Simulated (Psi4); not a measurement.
**F3Ga (GaF3) at TPSS/aug-cc-pVDZ**

What is the energy change on altering one bond length of F3Ga (GaF3) at TPSS/aug-cc-pVDZ? 

The results are computed with Psi4 1.11.

### 1 The molecule

F3Ga: 4 atoms, total charge 0, spin state singlet. SMILES: `[F][Ga]([F])[F]`. The shape comes from GFN2-xTB, which is rough for such elements, and wasn't checked as a minimum.

Bond lengths: Ga1–F2 1.732 Å, Ga1–F3 1.732 Å, Ga1–F4 1.732 Å. Angles: F2–Ga1–F3 119.9°, F2–Ga1–F4 120.1°, F3–Ga1–F4 120.1°.

### 2 Energy and forces at TPSS/aug-cc-pVDZ

File run.py:

```python
import psi4

psi4.set_memory(1600000000)
psi4.set_num_threads(1)
psi4.set_output_file('f3ga.out', False)

mol = psi4.geometry("""
0 1
Ga    -0.000550    -0.000780    -0.000110
F      1.731690    -0.026300     0.013140
F     -0.840770     1.514130    -0.017200
F     -0.890370    -1.487050     0.004170
units angstrom
symmetry c1
no_reorient
no_com
""")

psi4.set_options({
    'basis': 'aug-cc-pVDZ',
    'puream': True,
    'e_convergence': 1e-09,
    'd_convergence': 1e-08,
    'scf_type': 'pk',
    'dft_radial_points': 99,
    'dft_spherical_points': 590,
})

E, wfn = psi4.gradient('tpss', return_wfn=True)
psi4.oeprop(wfn, 'MULLIKEN_CHARGES', 'QUADRUPOLE', 'DIPOLE', title='TPSS')
print('gradient / Eh bohr^-1')
print(E.np.round(6))
print(f'energy = {wfn.energy():.10f} Eh')
```

Command:

```
$ python run.py
```

f3ga.out:

```text
Psi4 1.11 release

gradient() will perform analytic gradient computation.

   => Loading Basis Set <=

    Name: AUG-CC-PVDZ
    Role: ORBITAL
    Keyword: BASIS

         ---------------------------------------------------------
                                   SCF
                              RKS Reference
                        1 Threads,   1525 MiB Core
         ---------------------------------------------------------

  ==> Geometry <==

    Molecular point group: c1
    Full point group: C1

    Geometry (in Angstrom), charge = 0, multiplicity = 1:

[... 133 lines left out ...]
                        Total Energy        Delta E     RMS |[F,P]|
[... 4 lines left out ...]
   @RKS iter   3: -2224.50871243236224   -9.38660e-01   1.93702e-03 ADIIS/DIIS
[... 3 lines left out ...]
   @RKS iter   7: -2224.52160069179763   -6.29635e-07   7.17236e-07 DIIS
[... 3 lines left out ...]
  Energy and wave function converged.
[... 37 lines left out ...]
    One-Electron Energy =               -3695.3835584212051799
[... 3 lines left out ...]
    VV10 Nonlocal Energy =                  0.0000000000000000
[... 17 lines left out ...]
 Dipole Z            :          0.0042170           -0.0045731           -0.0003561
[... 115 lines left out ...]
 Dipole Z            :          0.0042170           -0.0045731           -0.0003561
[... 2 lines left out ...]
 L = 2.  Multiply by 1.3450342976 to convert [e a0^2] to [Debye ang]
 Quadrupole XX       :       -170.7218966          144.5768381          -26.1450585
 Quadrupole XY       :         -0.1804833            0.1750855           -0.0053978
 Quadrupole XZ       :         -1.1259723            1.0767730           -0.0491993
[... 5 lines of this table left out ...]
 Traceless ZZ        :        100.8443081          -96.4405358            4.4037723

 ------------------------------------------------------------------------------------
  Mulliken Charges: (a.u.)
   Center  Symbol    Alpha    Beta     Spin     Total
       1    GA    14.71698 14.71698  0.00000  1.56603
       2     F     4.76101  4.76101  0.00000 -0.52202
       3     F     4.76102  4.76102  0.00000 -0.52204
       4     F     4.76099  4.76099  0.00000 -0.52197

   Total alpha = 29.00000, Total beta = 29.00000, Total charge =  0.00000
```

Standard output:

```text
gradient / Eh bohr^-1
[[-1.0000e-04 -9.4000e-05 -1.0000e-05]
 [-1.1907e-02  2.8900e-04 -8.8000e-05]
 [ 5.8520e-03 -1.0428e-02  1.2200e-04]
 [ 6.1260e-03  1.0209e-02 -2.5000e-05]]
energy = -2224.5216006945 Eh
```

Run time: 83 s. Hardware: 1 thread of AMD EPYC 7R43 (Zen 3), shared host; peak memory 0.83 GiB.

### 3 The distorted shape: the energy at TPSS/aug-cc-pVDZ

File f3ga.py:

```python
import psi4

psi4.set_memory('1600 MB')
psi4.set_num_threads(1)
psi4.set_output_file('f3ga.out', False)

geom = psi4.geometry("""
0 1
Ga     0.671615    -1.212689     0.013562
F      2.403855    -1.238209     0.026812
F     -0.840770     1.514130    -0.017200
F     -0.218205    -2.698959     0.017842
units angstrom
symmetry c1
no_reorient
no_com
""")

options = {'basis': 'aug-cc-pVDZ', 'puream': True, 'e_convergence': 1e-09, 'd_convergence': 1e-08, 'scf_type': 'pk', 'dft_radial_points': 99, 'dft_spherical_points': 590}
psi4.set_options(options)

energy_value, wavefunction = psi4.energy('tpss', return_wfn=True)
psi4.oeprop(wavefunction, 'WIBERG_LOWDIN_INDICES', 'LOWDIN_CHARGES', 'QUADRUPOLE')
print('E =', round(energy_value, 9))
```

Command:

```
$ python f3ga.py
```

f3ga.out:

```text
Psi4 1.11 release

   => Loading Basis Set <=

    Name: AUG-CC-PVDZ
    Role: ORBITAL
    Keyword: BASIS

         ---------------------------------------------------------
                                   SCF
                              RKS Reference
                        1 Threads,   1525 MiB Core
         ---------------------------------------------------------

  ==> Geometry <==

    Molecular point group: c1
    Full point group: C1

    Geometry (in Angstrom), charge = 0, multiplicity = 1:

[... 135 lines left out ...]
   @RKS iter SAD: -2220.44906235870531   -2.22045e+03   0.00000e+00
[... 4 lines left out ...]
   @RKS iter   5: -2224.35481737788268   -7.36410e-02   1.99499e-03 DIIS/ADIIS
[... 4 lines left out ...]
   @RKS iter  10: -2224.37257532810781   -1.09140e-06   8.49132e-06 DIIS
[... 4 lines left out ...]
  Energy and wave function converged.
[... 38 lines left out ...]
    Two-Electron Energy =                1230.8079245019846439
[... 18 lines left out ...]
 Dipole X            :        -61.4306210           62.2173146            0.7866936
[... 20 lines left out ...]
 Dipole Z            :         -1.2456454            1.2614073            0.0157619
[... 9 lines left out ...]
 ------------------------------------------------------------------------------------
  Lowdin Charges: (a.u.)
   Center  Symbol    Alpha    Beta     Spin     Total
       1    GA    14.91021 14.91021  0.00000  1.17959
       2     F     4.68339  4.68339  0.00000 -0.36679
       3     F     4.72300  4.72300  0.00000 -0.44600
       4     F     4.68340  4.68340  0.00000 -0.36680

  Total alpha = 29.00000, Total beta = 29.00000, Total charge = -0.00000

  Wiberg Bond Indices using Orthogonal Lowdin Orbitals:

  Irrep: 1 Size: 4 x 4

                 1                   2                   3                   4

    1     0.00000000000000     1.45989712493042     0.66578286513061     1.46022090167149
    2     1.45989712493042     0.00000000000000     0.11126553091478     0.12214553675287
    3     0.66578286513061     0.11126553091478     0.00000000000000     0.11119288469416
    4     1.46022090167149     0.12214553675287     0.11119288469416     0.00000000000000

  Atomic Valences:

 #  #
 Irrep: 1
      1:    3.585900891732524
      2:    1.693308192598073
      3:    0.888241280739544
      4:    1.693559323118522
```

On the terminal:

```text
E = -2224.372575788
```

Wall time 51 s (1 thread of AMD EPYC 7R43 (Zen 3), shared host); peak memory 0.84 GiB.

### 4 What came out

At TPSS/aug-cc-pVDZ:

| quantity | value |
| --- | --- |
| first shape: total energy | -2224.52160 Eh |
| first shape: dipole moment | 0.01 D |
| first shape: HOMO energy | -9.86 eV |
| first shape: LUMO energy | -3.46 eV |
| first shape: HOMO–LUMO gap | 6.40 eV |
| first shape: largest force on an atom | 0.615 eV/Å |
| distorted shape: total energy | -2224.37258 Eh |
| distorted shape: dipole moment | 4.13 D |
| distorted shape: HOMO energy | -7.35 eV |
| distorted shape: LUMO energy | -6.80 eV |
| distorted shape: HOMO–LUMO gap | 0.55 eV |
| energy change with the Ga1–F3 bond stretched from 1.732 to 3.118 Å | 4.055 eV |

In words: One bond (distorted shape) is far stretched, which a spin-restricted single reference describes badly; a broken-symmetry solution may lie lower. With the Ga1–F3 bond stretched from 1.732 to 3.118 Å the energy rises by 4.06 eV (94 kcal/mol). The first shape isn't relaxed at this level, so the change isn't measured from a minimum. A restricted reference can't describe the breaking bond well at this length. The largest force (first shape) is 0.61 eV/Å: the shape isn't a stationary point for this species at this level. Mulliken charges (first shape) run from -0.52 on F3 to +1.57 on Ga1; in a basis this large or diffuse they mean little.
